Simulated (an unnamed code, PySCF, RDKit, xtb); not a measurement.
**Which structure has the formula AlSOF−?**

Task: start from the formula AlSOF− (charge -1, odd number of electrons), draw up candidate structures, narrow them down in stages, and characterise the one that lies lowest at 298.15 K.

Plan: many cheap relaxations first (GFN2-xTB), then density-functional screening, relaxation at B3LYP-D3(BJ)/def2-SVPD, vibrations and a final energy. The numbers are computed, not measured.

6 further runs of the same task are left out: 6 set aside as unsound or not needed.

### 1 Possible bonding patterns

All bonding patterns within simple valence rules are listed by program: one Lewis structure each, at most two rings and one unusual centre or charged pair. O–O, O–halogen and N–halogen bonds and N–N–N chains are not drawn. That gives 5 candidates.

| label | SMILES | spin |
| --- | --- | --- |
| c025 | [O-][S](F)[Al] | doublet |
| c059 | [O-][Al][S]F | doublet |
| c446 | [F][Al][O][S-] | doublet |
| c477 | [O-][S][Al][F] | doublet |
| c730 | [O-][Al]([F])[S] | doublet |

Candidates are built by distance geometry, with a force field where one applies, in up to four conformers (letters a to d). 6 starts with atoms placed at random are added, to find patterns that the rules miss.

### 2 Search with GFN2-xTB

All 16 starts are relaxed the same way. One of them, c497 (atoms placed at random), in full:

Contents of start.xyz:

```xyz
4
c497
Al     1.235690    -0.008400     0.431660
F     -0.181110    -0.946050    -1.142630
O     -0.441090    -1.196430     0.708070
S      0.020920     1.480610    -0.769960
```

On the command line:

```sh
$ xtb start.xyz --gfn 2 --opt --chrg -1 --uhf 1
```

Standard output, shortened:

```text
* xtb version 6.7.1
[...]
          :  # basis functions                  28          :
[...]
          :  # electrons                        23          :
[...]
          :  Hamiltonian                  GFN2-xTB          :
[...]
          :  net charge                         -1          :
          :  unpaired electrons                  1          :
[...]
   *** convergence criteria satisfied after 29 iterations ***
[...]
   *** GEOMETRY OPTIMIZATION CONVERGED AFTER 15 ITERATIONS ***
[...]
   *** convergence criteria satisfied after 3 iterations ***
[...]
         ::                     SUMMARY                     ::
         :::::::::::::::::::::::::::::::::::::::::::::::::::::
         :: total energy             -13.478545577444 Eh    ::
         :: gradient norm              0.000781595100 Eh/a0 ::
         :: HOMO-LUMO gap              4.308708204435 eV    ::
         ::.................................................::
         :: SCC energy               -13.520944304357 Eh    ::
         :: -> isotropic ES            0.200907055716 Eh    ::
         :: -> anisotropic ES          0.002754717476 Eh    ::
         :: -> anisotropic XC         -0.001448893849 Eh    ::
         :: -> dispersion             -0.002327365538 Eh    ::
         :: repulsion energy           0.042398726912 Eh    ::
         :: add. restraining           0.000000000000 Eh    ::
         :: total charge              -1.000000000000 e     ::
         :::::::::::::::::::::::::::::::::::::::::::::::::::::
[...]
        12        1.2207           -0.2082384              -5.6665 (HOMO)
        13                         -0.0498963              -1.3577 (LUMO)
[...]
     #   Z          covCN         q      C6AA      α(0)
     1  13 Al       2.246     0.373   119.009    24.049
     2   9 F        0.671    -0.345    12.865     4.234
     3   8 O        0.735    -0.578    25.650     6.787
     4  16 S        0.839    -0.450   158.953    21.325
[...]
     #   Z sym  total        # sym  WBO       # sym  WBO       # sym  WBO
 ---------------------------------------------------------------------------
     1  13 Al   3.930 --     3 O    1.774     4 S    1.082     2 F    1.074
     2   9 F    1.158 --     1 Al   1.074
     3   8 O    2.049 --     1 Al   1.774     4 S    0.232
     4  16 S    1.355 --     1 Al   1.082     3 O    0.232
 ---------------------------------------------------------------------------
[...]
molecular dipole:
                 x           y           z       tot (Debye)
 q only:       -0.254      -0.016      -0.174
   full:       -0.257      -0.415      -0.289       1.442
molecular quadrupole (traceless):
[...]
          | TOTAL ENERGY              -13.478545577444 Eh   |
          | GRADIENT NORM               0.000781595100 Eh/α |
          | HOMO-LUMO GAP               4.308708204435 eV   |
           -------------------------------------------------
[...]
```

### 3 What the search left

16 of the 16 relaxations converged; 13 ended on a minimum already found. 3 distinct structures remain:

| label | start | SMILES after | spin | energy (kcal/mol) | note |
| --- | --- | --- | --- | --- | --- |
| c473 | random and drawn | [O][Al]([F])[S] ‡ | doublet | 0.0 |  |
| c025a | drawn | [F][Al]1[O][S]1 ‡ | doublet | 32.7 | bonds changed |
| c344 | random | [F].[O][Al][S] ‡ | doublet | 66.0 | fell apart |

‡ marks the bonded skeleton alone, with all bonds drawn single: no Lewis structure was assigned that passes a check against the bond lengths.

GFN2-xTB has no spin polarisation, so it can't rank spin states and is rough for open shells.

### 4 Second filter: single points

A choice of the minima (the low ones first, few conformers of a pattern, up to a cap) and the lowest that fell apart get a single point at r2SCAN-D4/def2-SVPD on the tight-binding geometry, and one at HF/STO-3G for comparison. The first, c473:

Contents of input.yaml:

```yaml
basis:
  gaussian:
    orbitals: def2-SVPD
crystal:
  periodic: [false, false, false]
  atoms:
    - {symbol: Al, position_ang: [0.066138, 0.366358, -0.422141]}
    - {symbol: F, position_ang: [1.555044, -0.436005, -0.602964]}
    - {symbol: O, position_ang: [-0.691091, 1.380543, -1.409967]}
    - {symbol: S, position_ang: [-0.875591, -0.142826, 1.503362]}
magnetization:
  spin_polarized: true
  initial_magnetization: 1
total_charge: -1
scf:
  lower_state_search: "off"
output: {orbitals: {seedname: orbitals}}
hamiltonian:
  xc: r2scan
  dispersion: d4
```

On the command line:

```sh
$ dft run input.yaml --threads 2 --pin off --max-ram 4350MiB --events-out events.jsonl --progress --plain --runs-dir runs
```

Standard output, shortened:

```text
Warning: RAYON_NUM_THREADS=2 ignored (pool sized by the plan → 2); use --threads N
Functional definition: r2SCAN
  name "r2SCAN"
[...]
869 factors; their error is unknown
[...]
mean field -22188.66024588 eV, -815.4182240220 hartree, gradient 7.9e-6 eV, S^2 0.759294; 0 other end points of the search recorded, 0 dependent functions left out
reference -22188.66026921 eV, -815.4182248795 hartree; 24, 23 occupied and 73, 74 virtual orbitals, 869 factors
Total energy: -22188.68223918 eV, -815.4190322609 hartree
Checks for a lower state left out: stability, starts, cluster_reference, orbital_swaps, neighbouring_geometries, increment
```

Wall time 2.9 s (2 threads of Intel Xeon Platinum 8259CL at 2.50GHz (Skylake/Cascade Lake), shared host).

Relative energies in kcal/mol, each column from its lowest structure that stays in one piece:

| label | SMILES | spin | GFN2-xTB | HF/STO-3G | r2SCAN-D4/def2-SVPD |
| --- | --- | --- | --- | --- | --- |
| c473 | [O][Al]([F])[S] ‡ | doublet | 0.0 | 0.0 | 0.0 |
| c025a | [F][Al]1[O][S]1 ‡ | doublet | 32.7 | 47.6 | 36.9 |
| c344 | [F].[O][Al][S] ‡ | doublet | 66.0 | 77.9 | 81.2 |

‡ marks the bonded skeleton alone, with all bonds drawn single: no Lewis structure was assigned that passes a check against the bond lengths.

### 5 Patterns that tight binding lost

Some ordinary bonding patterns rearranged or fell apart under GFN2-xTB. Their starts are relaxed at r2SCAN-D4/def2-SVPD instead (label ending in r). The first, c059ar:

Contents of input.yaml:

```yaml
crystal:
  periodic: [false, false, false]
  atoms:
    - {symbol: Al, position_ang: [2.848364, 0.991338, 1.416526]}
    - {symbol: F, position_ang: [0.359125, 2.407311, 1.499185]}
    - {symbol: O, position_ang: [3.142728, -0.042642, 2.916745]}
    - {symbol: S, position_ang: [1.915307, 3.047389, 1.731021]}
basis:
  gaussian: {orbitals: def2-SVPD}
total_charge: -1
magnetization: {spin_polarized: true, initial_magnetization: 1}
hamiltonian: {xc: r2scan, dispersion: d4}
relax: {f_tol: 0.01}
output: {orbitals: {seedname: orbitals}}
```

On the command line:

```sh
$ dft run input.yaml --threads 2 --pin off --max-ram 4350MiB --events-out events.jsonl --progress --plain --runs-dir runs
```

Standard output, shortened:

```text
Warning: RAYON_NUM_THREADS=2 ignored (pool sized by the plan → 2); use --threads N
[...]
Functional definition: r2SCAN
  name "r2SCAN"
[...]
869 factors; their error is unknown
[...]
mean field -22184.50067916 eV, -815.2653627645 hartree, gradient 2.5e-5 eV, S^2 0.761174; 8 other end points of the search recorded, 0 dependent functions left out
[...]
reference -22184.50070436 eV, -815.2653636907 hartree; 24, 23 occupied and 73, 74 virtual orbitals, 869 factors
relax step   1: F+E_penalty+E_count = -22184.52379066 eV  Δ(F+E_penalty+E_count) = +0.000e0 eV  max|allowed force component| = 3.018e0 eV/Å  Δτ_max = 0.0000 Å  (151 SCF iters, accepted)
[...]
relax step   4: F+E_penalty+E_count = -22185.22071961 eV  Δ(F+E_penalty+E_count) = -1.177e-1 eV  max|allowed force component| = 4.188e-1 eV/Å  Δτ_max = 0.1979 Å  (46 SCF iters, accepted)
[...]
relax step  13: F+E_penalty+E_count = -22185.30733853 eV  Δ(F+E_penalty+E_count) = -3.256e-5 eV  max|allowed force component| = 8.594e-3 eV/Å  Δτ_max = 0.0061 Å  (42 SCF iters, accepted)
869 factors; their error is unknown
[...]
mean field -22185.28463753 eV, -815.2941727033 hartree, gradient 1.8e-5 eV, S^2 0.760260; 2 other end points of the search recorded, 0 dependent functions left out
[...]
reference -22185.28466338 eV, -815.2941736531 hartree; 24, 23 occupied and 73, 74 virtual orbitals, 869 factors
Total energy: -22185.30736438 eV, -815.2950078995 hartree
Atom 0 at     2.352328     0.642219     1.922034 Å, force    -0.008594     0.002511    -0.005941 eV/Å
Atom 1 at     0.347645     2.808388     1.058051 Å, force     0.001554    -0.002354     0.001407 eV/Å
Atom 2 at     3.735120     0.067839     2.645668 Å, force     0.005730    -0.000939     0.004206 eV/Å
Atom 3 at     1.830432     2.884950     1.937724 Å, force     0.001309     0.000782     0.000327 eV/Å
Dipole moment:    -0.644473     0.648662    -0.282895 e Å
```

Wall time 73 s (2 threads of Intel Xeon Platinum 8259CL at 2.50GHz (Skylake/Cascade Lake), shared host).

Energies at r2SCAN-D4/def2-SVPD after that relaxation, from the lowest structure of the screen (which was not relaxed at this level):

| label | SMILES | spin | energy (kcal/mol) |
| --- | --- | --- | --- |
| c059ar | [O-][Al][S]F | doublet | 77.8 |

### 6 Relaxing the best candidates

3 candidates are relaxed at B3LYP-D3(BJ)/def2-SVPD (chosen among the lowest in one piece). The first, c473:

Contents of input.yaml:

```yaml
crystal:
  periodic: [false, false, false]
  atoms:
    - {symbol: Al, position_ang: [0.066138, 0.366358, -0.422141]}
    - {symbol: F, position_ang: [1.555044, -0.436005, -0.602964]}
    - {symbol: O, position_ang: [-0.691091, 1.380543, -1.409967]}
    - {symbol: S, position_ang: [-0.875591, -0.142826, 1.503362]}
basis:
  gaussian: {orbitals: def2-SVPD}
total_charge: -1
magnetization: {spin_polarized: true, initial_magnetization: 1}
hamiltonian: {xc: {name: B3LYP}, dispersion: d3bj}
relax: {f_tol: 0.003}
```

On the command line:

```sh
$ dft run input.yaml --threads 2 --pin off --max-ram 4350MiB --events-out events.jsonl --progress --plain --runs-dir runs
```

Standard output, shortened:

```text
Warning: RAYON_NUM_THREADS=2 ignored (pool sized by the plan → 2); use --threads N
[...]
Functional definition: B3LYP
  name "B3LYP"
[...]
937 factors; integrals over basis functions are off by at most 1.9e-4 eV
[...]
mean field -22193.13090134 eV, -815.5825175799 hartree, gradient 1.4e-6 eV, S^2 0.759409; 6 other end points of the search recorded, 0 dependent functions left out
[...]
reference -22193.13112727 eV, -815.5825258826 hartree; 24, 23 occupied and 73, 74 virtual orbitals, 937 factors
relax step   1: F+E_penalty+E_count = -22193.26989162 eV  Δ(F+E_penalty+E_count) = +0.000e0 eV  max|allowed force component| = 1.989e0 eV/Å  Δτ_max = 0.0000 Å  (126 SCF iters, accepted)
[...]
relax step   6: F+E_penalty+E_count = -22193.41705562 eV  Δ(F+E_penalty+E_count) = -1.378e-3 eV  max|allowed force component| = 1.440e-2 eV/Å  Δτ_max = 0.0101 Å  (59 SCF iters, accepted)
[...]
relax step   7: F+E_penalty+E_count = -22193.41707249 eV  Δ(F+E_penalty+E_count) = -1.687e-5 eV  max|allowed force component| = 8.454e-4 eV/Å  Δτ_max = 0.0009 Å  (41 SCF iters, accepted)
937 factors; integrals over basis functions are off by at most 2.2e-4 eV
[...]
mean field -22193.27943313 eV, -815.5879760223 hartree, gradient 1.5e-5 eV, S^2 0.762546; 5 other end points of the search recorded, 0 dependent functions left out
[...]
reference -22193.27965862 eV, -815.5879843090 hartree; 24, 23 occupied and 73, 74 virtual orbitals, 937 factors
Total energy: -22193.41729798 eV, -815.5930424623 hartree
Atom 0 at     0.073432     0.302511    -0.316334 Å, force     0.000264    -0.000649     0.000845 eV/Å
Atom 1 at     1.586119    -0.395500    -0.709079 Å, force    -0.000769     0.000394     0.000139 eV/Å
Atom 2 at    -0.664031     1.369203    -1.419405 Å, force     0.000026     0.000105    -0.000205 eV/Å
Atom 3 at    -0.941019    -0.108144     1.513107 Å, force     0.000480     0.000151    -0.000780 eV/Å
Dipole moment:     0.370308    -0.247820     0.040988 e Å
```

It took 38 s on 2 threads of Intel Xeon Platinum 8259CL at 2.50GHz (Skylake/Cascade Lake), shared host.

Energy change by step (eV): 0.0000, -0.0701, -0.1346, -0.1423, -0.1458, -0.1472, -0.1472.

After the run. Bond lengths: Al1–F2 1.712 Å, Al1–O3 1.702 Å, Al1–S4 2.132 Å. Angles: F2–Al1–O3 119.3°, F2–Al1–S4 122.6°, O3–Al1–S4 118.1°.

### 7 Ranking at B3LYP-D3(BJ)/def2-SVPD

| label | spin | r2SCAN-D4/def2-SVPD (kcal/mol) | B3LYP-D3(BJ)/def2-SVPD, relaxed (kcal/mol) | time |
| --- | --- | --- | --- | --- |
| c473 | doublet | 0.0 | 0.0 | 38 s |
| c025a | doublet | 36.9 | 31.6 | 39 s |
| c059ar | doublet | 77.8 | 79.0 | 30 s |

c473: Bond lengths: Al1–F2 1.712 Å, Al1–O3 1.702 Å, Al1–S4 2.132 Å. Angles: F2–Al1–O3 119.3°, F2–Al1–S4 122.6°, O3–Al1–S4 118.1°.

c025a: Bond lengths: Al1–F2 1.729 Å, Al1–O3 1.779 Å, Al1–S4 2.266 Å, O3–S4 1.825 Å. Angles: F2–Al1–O3 120.6°, F2–Al1–S4 125.4°, O3–Al1–S4 51.9°, Al1–O3–S4 77.9°, Al1–S4–O3 50.1°.

c059ar: Bond lengths: Al1–O3 1.663 Å, Al1–S4 2.336 Å, F2–S4 1.722 Å. Angles: O3–Al1–S4 119.0°, Al1–S4–F2 98.9°.

### 8 Are they minima? Harmonic frequencies

The lowest few in one piece go on as finalists. Harmonic vibrations at B3LYP-D3(BJ)/def2-SVPD test each finalist and give the zero-point energy and the thermal terms. The first, c473:

Contents of input.yaml:

```yaml
crystal:
  periodic: [false, false, false]
  atoms:
    - {symbol: Al, position_ang: [0.073432, 0.302511, -0.316334]}
    - {symbol: F, position_ang: [1.586119, -0.395500, -0.709079]}
    - {symbol: O, position_ang: [-0.664031, 1.369203, -1.419405]}
    - {symbol: S, position_ang: [-0.941019, -0.108144, 1.513107]}
basis:
  gaussian: {orbitals: def2-SVPD}
total_charge: -1
magnetization: {spin_polarized: true, initial_magnetization: 1}
hamiltonian: {xc: {name: B3LYP}, dispersion: d3bj}
scf: {lower_state_search: "off"}
phonons: {}
```

On the command line:

```sh
$ dft run input.yaml --threads 2 --pin off --max-ram 4350MiB --events-out events.jsonl --progress --plain --runs-dir runs
```

Standard output, shortened:

```text
Warning: RAYON_NUM_THREADS=2 ignored (pool sized by the plan → 2); use --threads N
Functional definition: B3LYP
  name "B3LYP"
[...]
937 factors; integrals over basis functions are off by at most 2.9e-4 eV
[...]
mean field -22193.27944244 eV, -815.5879763646 hartree, gradient 6.6e-6 eV, S^2 0.762546; 0 other end points of the search recorded, 0 dependent functions left out
[...]
reference -22193.27966743 eV, -815.5879846327 hartree; 24, 23 occupied and 73, 74 virtual orbitals, 937 factors
[...]
937 factors; integrals over basis functions are off by at most 2.9e-4 eV
[...]
mean field -22193.27933441 eV, -815.5879723946 hartree, gradient 2.8e-6 eV, S^2 0.762551; 0 other end points of the search recorded, 0 dependent functions left out
[...]
reference -22193.27955934 eV, -815.5879806606 hartree; 24, 23 occupied and 73, 74 virtual orbitals, 937 factors
[...]
937 factors; integrals over basis functions are off by at most 2.9e-4 eV
[...]
mean field -22193.27946341 eV, -815.5879771351 hartree, gradient 3.1e-6 eV, S^2 0.762563; 0 other end points of the search recorded, 0 dependent functions left out
[...]
reference -22193.27968841 eV, -815.5879854037 hartree; 24, 23 occupied and 73, 74 virtual orbitals, 937 factors
Total energy: -22193.41730679 eV, -815.5930427860 hartree
Atom 0 at     0.073432     0.302511    -0.316334 Å, force     0.000528    -0.000785     0.000828 eV/Å
Atom 1 at     1.586119    -0.395500    -0.709079 Å, force    -0.000954     0.000498     0.000145 eV/Å
Atom 2 at    -0.664031     1.369203    -1.419405 Å, force    -0.000002     0.000098    -0.000172 eV/Å
Atom 3 at    -0.941019    -0.108144     1.513107 Å, force     0.000427     0.000190    -0.000801 eV/Å
Dipole moment:     0.370309    -0.247821     0.040984 e Å
Vibrations: 158.32 192.73 267.90 465.43 698.37 842.58 cm⁻¹, zero-point energy 0.162750 eV
Checks for a lower state left out: stability, starts, cluster_reference, orbital_swaps, neighbouring_geometries, increment
```

It took 42 s on 2 threads of Intel Xeon Platinum 8259CL at 2.50GHz (Skylake/Cascade Lake), shared host.

### 9 Zero-point energy and free-energy terms

At 298.15 K and 1 atm, ideal gas, rigid rotor and harmonic oscillator:

| label | SMILES | spin | point group | lowest mode (cm⁻¹) | zero-point (kcal/mol) | G − E (kcal/mol) |
| --- | --- | --- | --- | --- | --- | --- |
| c473 | [O-][Al]([F])[S] | doublet | Cs | 158 | 3.8 | -14.9 |
| c025a | [F][Al]1[O][S]1 ‡ | doublet | C1 | 134 | 3.9 | -14.9 |
| c059ar | [O-][Al][S]F | doublet | Cs | 90 | 3.3 | -15.8 |

Chiral structures get −RT ln 2 for their mirror image.

‡ marks the bonded skeleton alone, with all bonds drawn single: no Lewis structure was assigned that passes a check against the bond lengths.

### 10 Last filter: a higher level

Single points at CCSD(T)/def2-SVPD + MP2/def2-TZVPPD - MP2/def2-SVPD on the refined geometries decide the order.

c473, CCSD(T)/def2-SVPD:

input.yaml: that of step 8 with these lines changed.

```diff
@@ -9,6 +9,5 @@
   gaussian: {orbitals: def2-SVPD}
+scf: {omitted_lower_state_checks: [cluster_reference]}
+magnetization: {spin_polarized: true, initial_magnetization: 1}
 total_charge: -1
-magnetization: {spin_polarized: true, initial_magnetization: 1}
-hamiltonian: {xc: {name: B3LYP}, dispersion: d3bj}
-scf: {lower_state_search: "off"}
-phonons: {}
+correlation: {method: ccsd_t, frozen_orbitals: {F: 1, Al: 5, O: 1, S: 5}}
```

On the command line:

```sh
$ dft run input.yaml --threads 2 --pin off --max-ram 4350MiB --events-out events.jsonl --progress --plain --runs-dir runs
```

Standard output, shortened:

```text
Warning: RAYON_NUM_THREADS=2 ignored (pool sized by the plan → 2); use --threads N
Functional definition: HF
  name "HF"
[...]
899 factors; integrals over basis functions are off by at most 4.8e-4 eV
[...]
mean field -22139.29131089 eV, -813.6039491246 hartree, gradient 1.1e-6 eV, S^2 0.759200; 11 other end points of the search recorded, 0 dependent functions left out
12 core orbitals not correlated: weight in the atoms' cores, before any rotation towards them, 1.000 or more for the frozen orbitals, at most 0.000 for the correlated occupied ones
reference -22139.29131089 eV, -813.6039491246 hartree; 12, 11 occupied and 73, 74 virtual orbitals, 899 factors
second order -14.91032665 eV of doubles, -0.00000000 eV of singles
cycle   1  -15.14030315 eV  change   -2.3e-1 eV  update   1.1e-1
[...]
cycle  19  -15.72104576 eV  change    8.6e-6 eV  update   1.9e-5
perturbative correction -0.53751398 eV, -0.0197532746 hartree
Total energy: -22155.54987064 eV, -814.2014401749 hartree
Checks for a lower state left out: cluster_reference
```

Wall time 26 s (2 threads of Intel Xeon Platinum 8259CL at 2.50GHz (Skylake/Cascade Lake), shared host); peak memory 0.54 GiB.

### 11 c473 at MP2/def2-TZVPPD

input.yaml: that of step 10 with these lines changed.

```diff
@@ -8,6 +8,5 @@
 basis:
-  gaussian: {orbitals: def2-SVPD}
-scf: {omitted_lower_state_checks: [cluster_reference]}
+  gaussian: {orbitals: def2-TZVPPD.json}
+total_charge: -1
+correlation: {method: mp2, frozen_orbitals: {F: 1, Al: 5, O: 1, S: 5}}
 magnetization: {spin_polarized: true, initial_magnetization: 1}
-total_charge: -1
-correlation: {method: ccsd_t, frozen_orbitals: {F: 1, Al: 5, O: 1, S: 5}}
```

The basis set def2-TZVPPD is read from a file made from the Basis Set Exchange's data (not shown).

On the command line:

```sh
$ dft run input.yaml --threads 2 --pin off --max-ram 4350MiB --events-out events.jsonl --progress --plain --runs-dir runs
```

Standard output, shortened:

```text
Warning: RAYON_NUM_THREADS=2 ignored (pool sized by the plan → 2); use --threads N
Functional definition: HF
  name "HF"
[...]
1080 factors; integrals over basis functions are off by at most 2.2e-3 eV
[...]
mean field -22150.86118398 eV, -814.0291341182 hartree, gradient 2.8e-6 eV, S^2 0.759432; 12 other end points of the search recorded, 0 dependent functions left out
12 core orbitals not correlated: weight in the atoms' cores, before any rotation towards them, 1.000 or more for the frozen orbitals, at most 0.000 for the correlated occupied ones
reference -22150.86118398 eV, -814.0291341182 hartree; 12, 11 occupied and 155, 156 virtual orbitals, 1080 factors
second order -18.83952003 eV of doubles, -0.00000000 eV of singles
Total energy: -22169.70070400 eV, -814.7214737093 hartree
```

Run time: 51 s. Hardware: 2 threads of Intel Xeon Platinum 8259CL at 2.50GHz (Skylake/Cascade Lake), shared host.

(Part 1 of 2 ends here.)
